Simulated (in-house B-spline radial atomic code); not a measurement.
# Cf⁴⁷⁺: excited configurations

Wanted: excitation energies of Cf⁴⁷⁺ as differences of total energies (ΔSCF).

Program: in-house B-spline radial atomic code version 1. Level of theory: non-relativistic Hartree-Fock, average of configuration, point nucleus, basis-set limit. These are calculated values, not measurements, unless marked.

## (1) The system

* element: californium (Z = 98)
* charge: +47
* electrons: 51
* configuration: [Kr] 4d10 4f5
* Hamiltonian: non-relativistic
* nucleus: point

The outer shells:

[Kr] 4d10 4f5
```
[Kr] core
4d [↑↓][↑↓][↑↓][↑↓][↑↓]
4f [↑ ][↑ ][↑ ][↑ ][↑ ][  ][  ]
```

The boxes draw the filling by Hund's rule, which heavy ions in jj coupling don't follow; these runs average over all states of the configuration.

Settings, as recorded:

```ini
Z = 98
electrons = 51.0
configuration = [Kr] 4d10 4f5
hamiltonian = nr
method = hf
spin_polarised = False
```

The reference is known from an earlier run: -28421.372644 hartree in all. Up to eight levels, counted from the top:

```csv
orbital,occupation,energy (eV),<r> (bohr)
2p,6,-21867.3,0.05428
3s,2,-7350.07,0.1581
3p,6,-7036.83,0.1497
3d,10,-6462.98,0.1294
4s,2,-3240.63,0.3179
4p,6,-3090.25,0.3144
4d,10,-2814.57,0.3037
4f,5,-2472.45,0.2766
```

## (2) [Kr] 4d9 4f4 5g1 6g1

Settings, as recorded:

```ini
Z = 98
electrons = 51.0
configuration = [Kr] 4d9 4f4 5g1 6g1
hamiltonian = nr
method = hf
spin_polarised = False
```

The program writes no log. Results of the run, from its result record (rounded, main fields):

```text
{
  "status": "converged",
  "iterations": 13,
  "energy [hartree]": {"total": -28308.2352941, "kinetic": 28308.2352903, "nuclear": -62916.3126656, "coulomb": 6679.69696254, "exact_exchange": -379.854881309},
  "orbitals [hartree, bohr; first row names the columns]": [
    ["name", "occ", "eps", "<r>"],
    ["1s", 2.0, -4316.4505, 0.015423],
    ["2s", 2.0, -830.94537, 0.064349],
    ["2p", 6.0, -807.39634, 0.05427],
    ["3s", 2.0, -273.36046, 0.15786],
    ["3p", 6.0, -261.89484, 0.14948],
    ["3d", 10.0, -240.9114, 0.12931],
    ["4s", 2.0, -121.11774, 0.31595],
    ["4p", 6.0, -115.58149, 0.31225],
    ["4d", 9.0, -105.61016, 0.30095],
    ["4f", 4.0, -93.29451, 0.27329],
    ["5g", 1.0, -46.142427, 0.46191],
    ["6g", 1.0, -36.483138, 0.90974]
  ],
  "sum_r [bohr^k]": {"-1": 642.0032, "1": 10.66962, "2": 3.713691},
  "energy_minus_base [hartree]": 113.13735
}
```

Run time: 0.22 s. Hardware: 1 thread, shared host.

energy_minus_base is the energy less that of the reference run.

## (3) All configurations in order

| net move | configuration | energy above the reference (eV) | largest <r> (bohr) |
| --- | --- | --- | --- |
| 4d, 4f → 5g, 6g | [Kr] 4d9 4f4 5g1 6g1 | 3078.62 | 0.910 |

The promotion costs 3078.62 eV. 1 of them lies more than 2 % above the ionisation threshold that Koopmans' theorem gives (2472.45 eV), where such states can decay by emitting an electron. Two partly filled shells share a symmetry and can mix in the average, which may lower the energy, for: 4d, 4f → 5g, 6g. These are averages over configurations, without correlation, not spectroscopic levels.
